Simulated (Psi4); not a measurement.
**U-wB97X-V/def2-TZVPP run of GeH3 (SMILES [GeH3])**

Aim: the energy change on altering one bond length of GeH3 at U-wB97X-V/def2-TZVPP, from 2 runs. 

Program for the calculation: Psi4 1.11.

**1. Starting point**

The species is GeH3 (4 atoms), meant as a doublet with charge 0. SMILES: `[GeH3]`. The coordinates come from a PBE0-D4/def2-TZVP relaxation.

Bond lengths: Ge1–H2 1.539 Å, Ge1–H3 1.539 Å, Ge1–H4 1.539 Å. Angles: H2–Ge1–H3 111.1°, H2–Ge1–H4 111.1°, H3–Ge1–H4 111.1°.

**2. The energy at U-wB97X-V/def2-TZVPP**

The input, input.inp:

```
memory 2200 mb

molecule mol {
  0 2
  Ge     0.214600    -0.125900    -0.249400
  H      1.055000     0.109600     1.018300
  H     -0.882800    -1.175900    -0.000100
  H     -0.386800     1.192200    -0.768800
  symmetry c1
  no_reorient
  no_com
}

set globals {
  basis                def2-TZVPP
  reference            uks
  puream               true
  e_convergence        1e-09
  d_convergence        1e-08
  scf_type             pk
  dft_radial_points    99
  dft_spherical_points 590
  maxiter              100
}

energy_value, wavefunction = energy('wb97x-v', return_wfn=True)
```

The run is started by

```
psi4 -n 1 input.inp input.out
```

input.out:

```text
Psi4 1.11 release

   => Loading Basis Set <=

    Name: DEF2-TZVPP
    Role: ORBITAL
    Keyword: BASIS

         ---------------------------------------------------------
                                   SCF
                              UKS Reference
                        1 Threads,   2098 MiB Core
         ---------------------------------------------------------

  ==> Geometry <==

    Molecular point group: c1
    Full point group: C1

    Geometry (in Angstrom), charge = 0, multiplicity = 2:

       Center              X                  Y                   Z               Mass
    ------------   -----------------  -----------------  -----------------  -----------------
         GE           0.214600000000    -0.125900000000    -0.249400000000    73.921177761000
         H            1.055000000000     0.109600000000     1.018300000000     1.007825032230
         H           -0.882800000000    -1.175900000000    -0.000100000000     1.007825032230
         H           -0.386800000000     1.192200000000    -0.768800000000     1.007825032230

  Running in c1 symmetry.

  Rotational constants: A =      2.59543  B =      1.35260  C =      1.35258 [cm^-1]
  Rotational constants: A =  77809.04514  B =  40549.99920  C =  40549.46673 [MHz]
  Nuclear repulsion =   33.632092845179443

  Charge       = 0
  Multiplicity = 2
  Electrons    = 35
  Nalpha       = 18
  Nbeta        = 17

  ==> Algorithm <==

  SCF Algorithm Type is PK.
  DIIS enabled.
  MOM disabled.
  Fractional occupation disabled.
  Guess Type is SAD.
  Energy threshold   = 1.00e-09
  Density threshold  = 1.00e-08
  Integral threshold = 1.00e-12

  ==> Primary Basis <==

  Basis Set: DEF2-TZVPP
    Blend: DEF2-TZVPP
    Number of shells: 34
    Number of basis functions: 90
    Number of Cartesian functions: 100
    Spherical Harmonics?: true
    Max angular momentum: 3

  ==> DFT Potential <==

   => LibXC <=

    Version 7.1.2

   => Composite Functional: WB97X-V <=

    wB97X-V Hyb-GGA Exchange-Correlation Functional

    Deriv               =              1
    GGA                 =           TRUE
    Meta                =          FALSE

    Exchange Hybrid     =           TRUE
    MP2 Hybrid          =          FALSE

   => Exchange-Correlation Functionals <=

    1.0000   wB97X-V range-separated functional

   => Exact (HF) Exchange <=

    0.8330            HF,LR [omega = 0.3000]
    0.1670               HF

   => LibXC Density Thresholds  <==

    XC_HYB_GGA_XC_WB97X_V:  1.00E-14

   => VV10 Non-Local Parameters <=

    VV10 B              =     6.0000E+00
    VV10 C              =     1.0000E-02

   => Molecular Quadrature <=

    Radial Scheme          =       TREUTLER
    Pruning Scheme         =           NONE
    Nuclear Scheme         =       TREUTLER

    Blocking Scheme        =         OCTREE
    BS radius alpha        =              1
    Pruning alpha          =              1
    Radial Points          =             99
    Spherical Points       =            590
    Total Points           =         222756
    Total Blocks           =           1653
    Max Points             =            256
    Max Functions          =             90
    Weights Tolerance      =       1.00E-15

  ==> Integral Setup <==

  Using in-core PK algorithm.
   Calculation information:
      Number of atoms:                   4
      Number of AO shells:              34
      Number of primitives:             62
      Number of atomic orbitals:       100
      Number of basis functions:        90

      Integral cutoff                 1.00e-12
      Number of threads:                 1

  Performing in-core PK
  Using 25159680 doubles for integral storage.
  We computed 177285 shell quartets total.
  Whereas there are 177310 unique shell quartets.

  Computing range-separated integrals for PK
  We computed 177285 wK shell quartets total.
  Whereas there are 177310 wK unique shell quartets.

  ==> DiskJK: Disk-Based J/K Matrices <==

    J tasked:                  Yes
    K tasked:                  Yes
    wK tasked:                 Yes
    Omega:               3.000E-01
    Memory [MiB]:             1061
    Schwarz Cutoff:          1E-12

  Cached 100.0% of DFT collocation blocks in 0.500 [GiB].

  Minimum eigenvalue in the overlap matrix is 6.3347421366E-03.
  Reciprocal condition number of the overlap matrix is 1.3641406650E-03.
    Using symmetric orthogonalization.

  ==> Pre-Iterations <==

  SCF Guess: Superposition of Atomic Densities via on-the-fly atomic UHF (no occupation information).

   -------------------------
    Irrep   Nso     Nmo
   -------------------------
     A         90      90
   -------------------------
    Total      90      90
   -------------------------

  ==> Iterations <==

                        Total Energy        Delta E     RMS |[F,P]|

   @UKS iter SAD: -2075.03015429108473   -2.07503e+03   0.00000e+00
   @UKS iter   1: -2077.01347841749339   -1.98332e+00   3.38494e-02 ADIIS/DIIS
   @UKS iter   2: -2075.26028264647675    1.75320e+00   5.71575e-02 ADIIS/DIIS
   @UKS iter   3: -2078.53618985047478   -3.27591e+00   3.45961e-03 ADIIS/DIIS
   @UKS iter   4: -2078.55205303111552   -1.58632e-02   1.49557e-04 ADIIS/DIIS
   @UKS iter   5: -2078.55228891164779   -2.35881e-04   6.05628e-05 DIIS
   @UKS iter   6: -2078.55232937800974   -4.04664e-05   1.36387e-05 DIIS
   @UKS iter   7: -2078.55233345841907   -4.08041e-06   4.79635e-06 DIIS
   @UKS iter   8: -2078.55233393267736   -4.74258e-07   1.43996e-06 DIIS
   @UKS iter   9: -2078.55233396887706   -3.61997e-08   3.58284e-07 DIIS
   @UKS iter  10: -2078.55233397132815   -2.45109e-09   8.63131e-08 DIIS
   @UKS iter  11: -2078.55233397142365   -9.54969e-11   1.83568e-08 DIIS
   @UKS iter  12: -2078.55233397142638   -2.72848e-12   4.39348e-09 DIIS
  Energy and wave function converged.

  ==> Post-Iterations <==

   Electrons on quadrature grid:
      Nalpha   =   17.9999999769 ; deviation = -2.306e-08
      Nbeta    =   16.9999999915 ; deviation = -8.541e-09
      Ntotal   =   34.9999999684 ; deviation = -3.161e-08

   @Spin Contamination Metric:   1.428796670E-03
   @S^2 Expected:                7.500000000E-01
   @S^2 Observed:                7.514287967E-01
   @S   Expected:                5.000000000E-01
   @S   Observed:                5.000000000E-01

    Orbital Energies [Eh]
    ---------------------

    Alpha Occupied:

       1A   -398.570209     2A    -49.818373     3A    -44.331705
       4A    -44.329304     5A    -44.329304     6A     -6.323667
       7A     -4.499343     8A     -4.493836     9A     -4.493836
      10A     -1.324713    11A     -1.323956    12A     -1.323956
      13A     -1.320058    14A     -1.320058    15A     -0.679273
      16A     -0.452403    17A     -0.452399    18A     -0.308675

    Alpha Virtual:

      19A      0.108960    20A      0.126426    21A      0.126428
      22A      0.228547    23A      0.256031    24A      0.256031
      25A      0.276767    26A      0.276768    27A      0.376183
      28A      0.438732    29A      0.448613    30A      0.448617
      31A      0.495581    32A      0.596268    33A      0.596274
      34A      0.728757    35A      0.790479    36A      0.790483
      37A      0.894043    38A      0.925905    39A      0.925906
      40A      1.007826    41A      1.026894    42A      1.026899
      43A      1.138678    44A      1.138688    45A      1.252960
      46A      1.308840    47A      1.335352    48A      1.335358
      49A      1.444862    50A      1.444870    51A      1.487674
      52A      1.593380    53A      1.605188    54A      1.605195
      55A      2.503585    56A      2.503592    57A      2.550911
      58A      2.718861    59A      2.718861    60A      2.744917
      61A      2.805535    62A      2.805537    63A      3.254581
      64A      3.290667    65A      3.290674    66A      3.413519
      67A      3.413529    68A      3.422124    69A      3.569186
      70A      3.667659    71A      3.667659    72A      3.706879
      73A      3.706885    74A      3.748829    75A      3.793162
      76A      3.876186    77A      3.897559    78A      3.897581
      79A      4.044410    80A      4.044425    81A      4.044686
      82A      4.123886    83A      4.203883    84A      4.203890
      85A      4.432664    86A      4.574237    87A      4.574306
      88A      5.108706    89A      5.108745    90A      6.489300

    Beta Occupied:

       1A   -398.568901     2A    -49.817852     3A    -44.329473
       4A    -44.328849     5A    -44.328849     6A     -6.321909
       7A     -4.494920     8A     -4.493190     9A     -4.493190
      10A     -1.321169    11A     -1.321169    12A     -1.320565
      13A     -1.318703    14A     -1.318703    15A     -0.652473
      16A     -0.444524    17A     -0.444521

    Beta Virtual:

      18A     -0.030162    19A      0.113743    20A      0.136269
      21A      0.136271    22A      0.245950    23A      0.266299
      24A      0.266299    25A      0.277970    26A      0.277970
      27A      0.398572    28A      0.454457    29A      0.454461
      30A      0.454730    31A      0.498052    32A      0.600334
      33A      0.600339    34A      0.730737    35A      0.797560
      36A      0.797564    37A      0.905887    38A      0.931368
      39A      0.931369    40A      1.023408    41A      1.046266
      42A      1.046272    43A      1.149063    44A      1.149075
      45A      1.273152    46A      1.316402    47A      1.345175
      48A      1.345181    49A      1.460893    50A      1.460901
      51A      1.493866    52A      1.600484    53A      1.611029
      54A      1.611036    55A      2.509524    56A      2.509531
      57A      2.559333    58A      2.729387    59A      2.729387
      60A      2.756537    61A      2.811476    62A      2.811478
      63A      3.259119    64A      3.294464    65A      3.294471
      66A      3.417882    67A      3.417892    68A      3.428126
      69A      3.574987    70A      3.671271    71A      3.671272
      72A      3.712405    73A      3.712411    74A      3.752309
      75A      3.800150    76A      3.883055    77A      3.901390
      78A      3.901412    79A      4.050102    80A      4.050368
      81A      4.050382    82A      4.131595    83A      4.207509
      84A      4.207515    85A      4.437413    86A      4.578412
      87A      4.578480    88A      5.113443    89A      5.113482
      90A      6.494039

    Final Occupation by Irrep:
              A
    DOCC [    17 ]
    SOCC [     1 ]
    NA   [    18 ]
    NB   [    17 ]

  @UKS Final Energy: -2078.55233397142638

   => Energetics <=

    Nuclear Repulsion Energy =             33.6320928451794430
    One-Electron Energy =               -2963.0695107977553562
    Two-Electron Energy =                 912.9749032475725699
    DFT Exchange-Correlation Energy =     -62.2367097217237202
    Empirical Dispersion Energy =           0.0000000000000000
    VV10 Nonlocal Energy =                  0.1468904553001156
    Total Energy =                      -2078.5523339714268332

  UHF NO Occupations:
  HONO-2 :   16  A 1.9999441
  HONO-1 :   17  A 1.9994360
  HONO-0 :   18  A 1.0000000
  LUNO+0 :   19  A 0.0005640
  LUNO+1 :   20  A 0.0000559
  LUNO+2 :   21  A 0.0000559
  LUNO+3 :   22  A 0.0000165

Computation Completed

Properties will be evaluated at   0.000000,   0.000000,   0.000000 [a0]

Properties computed using the SCF density matrix

 Multipole Moments:

 ------------------------------------------------------------------------------------
     Multipole            Electronic (a.u.)      Nuclear  (a.u.)        Total (a.u.)
 ------------------------------------------------------------------------------------

 L = 1.  Multiply by 2.5417464519 to convert [e a0] to [Debye]
 Dipole X            :        -12.5640512           12.5715920            0.0075408
 Dipole Y            :          7.3710125           -7.3754121           -0.0043996
 Dipole Z            :         14.6014916          -14.6102286           -0.0087369
 Magnitude           :                                                    0.0123513

 ------------------------------------------------------------------------------------

	total time  =         30 seconds =       0.50 minutes

    Psi4 run time: 0:00:29.30
```

It took 30 s on 1 thread of Intel Xeon 6975P-C (Granite Rapids), shared host; peak memory 0.95 GiB.

[end of part 1 of 2]
